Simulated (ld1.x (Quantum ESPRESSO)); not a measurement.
# A PAW potential for promethium, from input to tests, part 2 of 2

Do these settings give a usable potential? It is generated, then checked for transferability, scattering, ghosts and hardness.

ld1.x (Quantum ESPRESSO) 7.5; PBE, scalar-relativistic. Step numbers count through all parts.

### Step 3. Configuration tests

File Pm.test.in:

```
 &input
   title='Pm', zed=61., rel=1, dft='PBE', iswitch=2,
   config='[Xe] 4f5 5d0 6s2 6p0'
 /
 &test
   file_pseudo='Pm.UPF', nconf=8,
   configts(1)='4f5 5s2 5p6 5d0 6s2 6p0',
   configts(2)='4f5 5s2 5p6 5d0 6s1 6p0',
   configts(3)='4f5 5s2 5p6 5d0 6s0 6p0',
   configts(4)='4f4 5s2 5p6 5d0 6s0 6p0',
   configts(5)='4f5 5s2 5p6 5d0 6s1 6p1',
   configts(6)='4f5 5s2 5p6 5d0 6s0 6p1',
   configts(7)='4f3 5s2 5p6 5d0 6s0 6p0',
   configts(8)='4f4 5s2 5p6 5d1 6s1 6p0'
 /
```

Run with:

```bash
$ ld1.x < Pm.test.in > Pm.test.out
```

Pm.test.out, the pseudopotential blocks, each with the warnings that came before it:

```text
     ---------------------- Testing the pseudopotential ----------------------

     Pm
     scalar relativistic calculation

     atomic number is 61.00   valence charge is 15.00
     dft =SLA  PW   PBX  PBC   lsd =0 sic =0 latt =0  beta=0.20 tr2=1.0E-14
     mesh =1259 r(mesh) = 100.89962 xmin = -7.00 dx = 0.01250

     n l     nl             e AE (Ry)        e PS (Ry)    De AE-PS (Ry)
     4 3     4F   1( 5.00)       -0.15819       -0.15828        0.00009
     1 0     5S   1( 2.00)       -3.07751       -3.07759        0.00008
     2 1     5P   1( 6.00)       -1.66629       -1.66635        0.00007
     3 2     5D   1( 0.00)       -0.13249       -0.13253        0.00004
     2 0     6S   1( 2.00)       -0.26032       -0.26035        0.00003
     3 1     6P   1( 0.00)       -0.08965       -0.08968        0.00002

     eps = 2.8E-15  iter =  9

     Etot =  -20041.139296 Ry,  -10020.569648 Ha, -272673.591102 eV
     Etotps =  -568.886071 Ry,    -284.443036 Ha,   -7740.089305 eV

     Ekin =     265.845158 Ry,     132.922579 Ha,    3617.007634 eV
     Encl =    -500.973032 Ry,    -250.486516 Ha,   -6816.085342 eV
     Ehrt =     123.495953 Ry,      61.747976 Ha,    1680.248033 eV
     Ecxc =    -457.254149 Ry,    -228.627074 Ha,   -6221.259630 eV
     (Ecc =     -58.498841 Ry,     -29.249421 Ha,    -795.917281 eV)

     ---------------------- End of pseudopotential test ----------------------

     ---------------------- Testing the pseudopotential ----------------------

     Pm
     [...]
     n l     nl             e AE (Ry)        e PS (Ry)    De AE-PS (Ry)
     4 3     4F   1( 5.00)       -0.59916       -0.59729       -0.00187
     1 0     5S   1( 2.00)       -3.52342       -3.52224       -0.00118
     2 1     5P   1( 6.00)       -2.11112       -2.11018       -0.00094
     3 2     5D   1( 0.00)       -0.53395       -0.53357       -0.00038
     2 0     6S   1( 1.00)       -0.61079       -0.61070       -0.00009
     3 1     6P   1( 0.00)       -0.38764       -0.38752       -0.00013

     eps = 6.5E-15  iter = 10

     Etot =  -20040.707645 Ry,  -10020.353822 Ha, -272667.718180 eV
     Etotps =  -568.454297 Ry,    -284.227149 Ha,   -7734.214725 eV
     dEtot_ae =       0.431652 Ry
     dEtot_ps =       0.431774 Ry,   Delta E=      -0.000122 Ry

     [...]
     ---------------------- End of pseudopotential test ----------------------

     ---------------------- Testing the pseudopotential ----------------------

     Pm
     [...]
     n l     nl             e AE (Ry)        e PS (Ry)    De AE-PS (Ry)
     4 3     4F   1( 5.00)       -1.11651       -1.11335       -0.00316
     1 0     5S   1( 2.00)       -4.04600       -4.04557       -0.00043
     2 1     5P   1( 6.00)       -2.62929       -2.62907       -0.00022
     3 2     5D   1( 0.00)       -0.99993       -0.99996        0.00003
     2 0     6S   1( 0.00)       -0.99884       -0.99966        0.00082
     3 1     6P   1( 0.00)       -0.71435       -0.71468        0.00033

     eps = 6.9E-15  iter = 11

     Etot =  -20039.903542 Ry,  -10019.951771 Ha, -272656.777801 eV
     Etotps =  -567.649757 Ry,    -283.824879 Ha,   -7723.268400 eV
     dEtot_ae =       1.235755 Ry
     dEtot_ps =       1.236314 Ry,   Delta E=      -0.000559 Ry

     [...]
     ---------------------- End of pseudopotential test ----------------------

     Warning: n=1, l=0 expected 0 nodes, found 1
     Warning: n=2, l=1 expected 0 nodes, found 1
     Warning: n=4, l=3 expected 0 nodes, found 1
     ---------------------- Testing the pseudopotential ----------------------

     Pm
     [...]
     n l     nl             e AE (Ry)        e PS (Ry)    De AE-PS (Ry)
     4 3     4F   1( 4.00)       -2.32653       -2.37785        0.05133  !
     1 0     5S   1( 2.00)       -5.09144       -5.09603        0.00459
     2 1     5P   1( 6.00)       -3.60435       -3.61625        0.01190  !
     3 2     5D   1( 0.00)       -1.78589       -1.79207        0.00619  !
     2 0     6S   1( 0.00)       -1.59068       -1.59349        0.00281
     3 1     6P   1( 0.00)       -1.22427       -1.23917        0.01490  !

     eps = 6.4E-15  iter = 19

     Etot =  -20038.198647 Ry,  -10019.099323 Ha, -272633.581522 eV
     Etotps =  -565.927039 Ry,    -282.963519 Ha,   -7699.829623 eV
     dEtot_ae =       2.940650 Ry
     dEtot_ps =       2.959032 Ry,   Delta E=      -0.018382 Ry

     [...]
     ---------------------- End of pseudopotential test ----------------------

     ---------------------- Testing the pseudopotential ----------------------

     Pm
     [...]
     n l     nl             e AE (Ry)        e PS (Ry)    De AE-PS (Ry)
     4 3     4F   1( 5.00)       -0.24844       -0.24667       -0.00176
     1 0     5S   1( 2.00)       -3.17138       -3.17072       -0.00066
     2 1     5P   1( 6.00)       -1.75910       -1.75870       -0.00040
     3 2     5D   1( 0.00)       -0.20158       -0.20152       -0.00007
     2 0     6S   1( 1.00)       -0.31078       -0.31077       -0.00002
     3 1     6P   1( 1.00)       -0.13099       -0.13098       -0.00000

     eps = 2.7E-15  iter = 14

     Etot =  -20040.964074 Ry,  -10020.482037 Ha, -272671.207083 eV
     Etotps =  -568.710783 Ry,    -284.355391 Ha,   -7737.704387 eV
     dEtot_ae =       0.175222 Ry
     dEtot_ps =       0.175288 Ry,   Delta E=      -0.000066 Ry

     [...]
     ---------------------- End of pseudopotential test ----------------------

     ---------------------- Testing the pseudopotential ----------------------

     Pm
     [...]
     n l     nl             e AE (Ry)        e PS (Ry)    De AE-PS (Ry)
     4 3     4F   1( 5.00)       -0.68505       -0.68127       -0.00378
     1 0     5S   1( 2.00)       -3.61233       -3.61137       -0.00095
     2 1     5P   1( 6.00)       -2.19796       -2.19747       -0.00050
     3 2     5D   1( 0.00)       -0.60081       -0.60074       -0.00007
     2 0     6S   1( 0.00)       -0.66019       -0.66034        0.00016
     3 1     6P   1( 1.00)       -0.43491       -0.43495        0.00004

     eps = 5.9E-15  iter = 15

     Etot =  -20040.483290 Ry,  -10020.241645 Ha, -272664.665683 eV
     Etotps =  -568.229816 Ry,    -284.114908 Ha,   -7731.160498 eV
     dEtot_ae =       0.656006 Ry
     dEtot_ps =       0.656255 Ry,   Delta E=      -0.000249 Ry

     [...]
     ---------------------- End of pseudopotential test ----------------------

     Warning: convergence not achieved
     ---------------------- Testing the pseudopotential ----------------------

     Pm
     [...]
     n l     nl             e AE (Ry)        e PS (Ry)    De AE-PS (Ry)
     4 3     4F   1( 3.00)       -3.73840       -3.74507        0.00667  !
     1 0     5S   1( 2.00)       -6.25274       -6.15721       -0.09552  !
     2 1     5P   1( 6.00)       -4.68580       -4.64765       -0.03815  !
     3 2     5D   1( 0.00)       -2.68452       -2.63810       -0.04642  !
     2 0     6S   1( 0.00)       -2.25992       -2.21504       -0.04488  !
     3 1     6P   1( 0.00)       -1.81826       -1.93889        0.12063  !

     eps = 6.3E-03  iter =201

     Etot =  -20035.177748 Ry,  -10017.588874 Ha, -272592.480102 eV
     Etotps =  -561.943097 Ry,    -280.971548 Ha,   -7645.625327 eV
     dEtot_ae =       5.961549 Ry
     dEtot_ps =       6.942974 Ry,   Delta E=      -0.981426 Ry

     [...]
     ---------------------- End of pseudopotential test ----------------------

     ---------------------- Testing the pseudopotential ----------------------

     Pm
     [...]
     n l     nl             e AE (Ry)        e PS (Ry)    De AE-PS (Ry)
     4 3     4F   1( 4.00)       -1.00049       -1.04331        0.04282  !
     1 0     5S   1( 2.00)       -3.77413       -3.77474        0.00062
     2 1     5P   1( 6.00)       -2.31312       -2.31916        0.00604  !
     3 2     5D   1( 1.00)       -0.62818       -0.63020        0.00202
     2 0     6S   1( 1.00)       -0.65339       -0.65210       -0.00128
     3 1     6P   1( 0.00)       -0.41185       -0.41492        0.00307

     eps = 7.7E-15  iter = 21

     Etot =  -20040.492897 Ry,  -10020.246448 Ha, -272664.796387 eV
     Etotps =  -568.225001 Ry,    -284.112500 Ha,   -7731.094986 eV
     dEtot_ae =       0.646400 Ry
     dEtot_ps =       0.661070 Ry,   Delta E=      -0.014671 Ry

     [...]
     ---------------------- End of pseudopotential test ----------------------
```

1 test gave no usable energy difference (4f3 5s2 5p6 5d0 6s0 6p0).

Energies count from the reference configuration 4f5 5s2 5p6 5d0 6s2 6p0; the error is all-electron less pseudo. A star marks tests that logged a warning. The frozen-core shift comes from a second all-electron run, not shown, with the core orbitals held at their reference shape; it is that run's ΔE less the relaxed one.

```tsv
valence configuration	charge	ΔE all-electron (eV)	error AE − PS (meV)	frozen-core shift (meV)
4f5 5s2 5p6 5d0 6s1 6p0	+1	5.873	-1.7	+2.6
4f5 5s2 5p6 5d0 6s0 6p0	+2	16.813	-7.6	+6.7
4f4 5s2 5p6 5d0 6s0 6p0 *	+3	40.010	-250	+84
4f5 5s2 5p6 5d0 6s1 6p1	0	2.384	-0.9	+1.2
4f5 5s2 5p6 5d0 6s0 6p1	+1	8.925	-3.4	+3.7
4f4 5s2 5p6 5d1 6s1 6p0	+1	8.795	-200	n/a
```

### Step 4. Logarithmic derivatives

Taken from the files of the generation run. The phase is arctan(r·u′/u) with u = r·R, unwrapped, with energies in Ry. A pole is an energy at which the radial function vanishes at the test radius. The pseudo phase is shifted by a multiple of π to meet the all-electron one at the reference energy. Levels narrower than the energy grid can be missing from the poles. Left out: s, where the overlap operator is not positive , so their phases aren't trusted. The last column is the largest difference on the grid between −1 and +1 Ry.

| channel | radius (bohr) | reference (Ry) | poles AE | poles PS | window around the reference with phases within 0.05 rad (Ry) | largest difference near zero (rad) |
| --- | --- | --- | --- | --- | --- | --- |
| p | 3.56 | -0.09 | -1.61, 2.14 | -1.61, 2.04 | below 2.9 | 0.006 |
| d | 3.56 | -0.13 | 0.29, 3.84 | 0.29, 3.88 | the whole range | 0.000 |
| f | 3.56 | -0.16 | -0.14, 2.38 | -0.14, 2.39 | below 3.7 | 0.000 |

Phases (rad) along the scan:

| E (Ry) | p AE | p PS | d AE | d PS |
| --- | --- | --- | --- | --- |
| -5.00 | 1.439 | 1.439 | 1.444 | 1.444 |
| -4.48 | 1.430 | 1.430 | 1.437 | 1.437 |
| -3.96 | 1.420 | 1.420 | 1.428 | 1.428 |
| -3.44 | 1.406 | 1.406 | 1.417 | 1.417 |
| -2.92 | 1.387 | 1.387 | 1.403 | 1.403 |
| -2.40 | 1.356 | 1.356 | 1.384 | 1.384 |
| -1.88 | 1.234 | 1.234 | 1.357 | 1.357 |
| -1.36 | -1.754 | -1.754 | 1.312 | 1.312 |
| -0.84 | -1.856 | -1.856 | 1.212 | 1.212 |
| -0.32 | -2.010 | -2.010 | 0.602 | 0.602 |
| 0.20 | -2.567 | -2.568 | -1.505 | -1.505 |
| 0.72 | -4.111 | -4.117 | -1.745 | -1.746 |
| 1.24 | -4.526 | -4.532 | -1.983 | -1.983 |
| 1.76 | -4.656 | -4.666 | -3.048 | -3.041 |
| 2.28 | -4.729 | -4.747 | -4.329 | -4.324 |
| 2.80 | -4.789 | -4.830 | -4.563 | -4.560 |
| 3.32 | -4.859 | -5.012 | -4.655 | -4.653 |
| 3.84 | -4.984 | -6.856 | -4.712 | -4.709 |
| 4.36 | -5.432 | -7.681 | -4.759 | -4.754 |
| 4.88 | -7.183 | -7.799 | -4.810 | -4.802 |

### Step 5. Plane-wave convergence, by spherical Bessel functions

A separate test, outside the generator: the pseudo-atom's Hamiltonian at the reference potential is diagonalised in spherical Bessel functions j_l(qr) that vanish at 20 bohr, with q² up to the cutoff.

No cutoffs are read. The overlap operator is not positive in s (lowest eigenvalue -0.295), so the test is not defined there. The ghost test is not conclusive.

### Step 6. Outcome

What follows sums up all 2 parts.

| quantity | value |
| --- | --- |
| cutoffs | not determined |
| bound ghosts | not determined |
| largest test error (AE − PS) | -250 meV, for 4f4 5s2 5p6 5d0 6s0 6p0 (one of 2 tests with a warning) (1 test unsolved) |
| largest phase difference near zero energy, channels read | 0.006 rad |
| lowest eigenvalue of the overlap (Bessel basis) | -0.295 (s) |
| density cutoff estimated by the generator | 507 Ry |

In words: The overlap operator is not positive definite in s, so a plane-wave run would break down once the basis is large enough. By total energies transferability is poor: the largest error is 250 meV on 40.0 eV, for 4f4 5s2 5p6 5d0 6s0 6p0. Of the tests 1 gave no usable energy difference, which is a warning in itself. No cutoffs are read. Ghosts could not be judged. Near zero energy the phases of the channels with partial waves that could be evaluated agree within 0.006 rad.

Time and hardware: the calculation behind this needed 6 s (wall time) on one thread (processor not recorded).
